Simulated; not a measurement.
# BN: the cost of one run

Computed with an electronic-structure code (DFT PBE, scalar-relativistic, plane waves, PAW, unless a step's input says otherwise).

### Step 1. The structure to begin with

The structure is hexagonal, space group P6_3 (No. 173). Conventional cell: a = 4.640 Å, b = 4.640 Å, c = 3.685 Å, α = 90.00°, β = 90.00°, γ = 120.00°. Around B (site symmetry 1) lie 3 N at 1.42 to 1.43 Å. Around N (site symmetry 1) lie 3 B at 1.42 to 1.43 Å.

Coordinates:

```
B N
1.0
     4.64019    0.00000    0.00000
    -2.32010    4.01852    0.00000
     0.00000    0.00000    3.68480
B N
6 6
Direct
  0.62220 0.66580 0.31317
  0.33420 0.95639 0.31317
  0.04361 0.37780 0.31317
  0.37780 0.33420 0.81317
  0.66580 0.04361 0.81317
  0.95639 0.62220 0.81317
  0.33420 0.37780 0.18683
  0.62220 0.95639 0.18683
  0.04361 0.66580 0.18683
  0.66580 0.62220 0.68683
  0.37780 0.04361 0.68683
  0.95639 0.33420 0.68683
```

The cell is invented: 3-connected net, two elements alternating (P6_3, No. 173). The dimensions are guesses.

### Step 2. Probe: one point on a coarse mesh

Input file input.yaml:

```yaml
crystal:
  lattice:
    - [4.64019278, 0.0, 0.0]
    - [-2.32009639, 4.01852482, 0.0]
    - [0.0, 0.0, 3.68480135]
  atoms:
    - { symbol: B, position: [0.62219803, 0.66580451, 0.3131748] }
    - { symbol: B, position: [0.33419549, 0.95639353, 0.3131748] }
    - { symbol: B, position: [0.04360647, 0.37780197, 0.3131748] }
    - { symbol: B, position: [0.37780197, 0.33419549, 0.8131748] }
    - { symbol: B, position: [0.66580451, 0.04360647, 0.8131748] }
    - { symbol: B, position: [0.95639353, 0.62219803, 0.8131748] }
    - { symbol: "N", position: [0.33419549, 0.37780197, 0.1868252] }
    - { symbol: "N", position: [0.62219803, 0.95639353, 0.1868252] }
    - { symbol: "N", position: [0.04360647, 0.66580451, 0.1868252] }
    - { symbol: "N", position: [0.66580451, 0.62219803, 0.6868252] }
    - { symbol: "N", position: [0.37780197, 0.04360647, 0.6868252] }
    - { symbol: "N", position: [0.95639353, 0.33419549, 0.6868252] }
basis:
  ecutwfc: 420
kpoints:
  mp_grid: { grid: [6, 6, 6] }
hamiltonian:
  xc: pbe
scf:
  occupations: { method: gaussian, width: 0.1 }
  lower_state_search: "off"
output:
  forces: true
  stress: true
  eigenvalues: true
```

Started as:

```sh
dft run input.yaml --threads 1 --pin off --max-ram 2560MiB --backend cpu --events-out ev --progress --plain --runs-dir out
```

Q: Estimate wall time and peak memory on 1 thread of Arm Neoverse V2, shared host.

About 5.8 s, with a peak of 0.31 GiB.
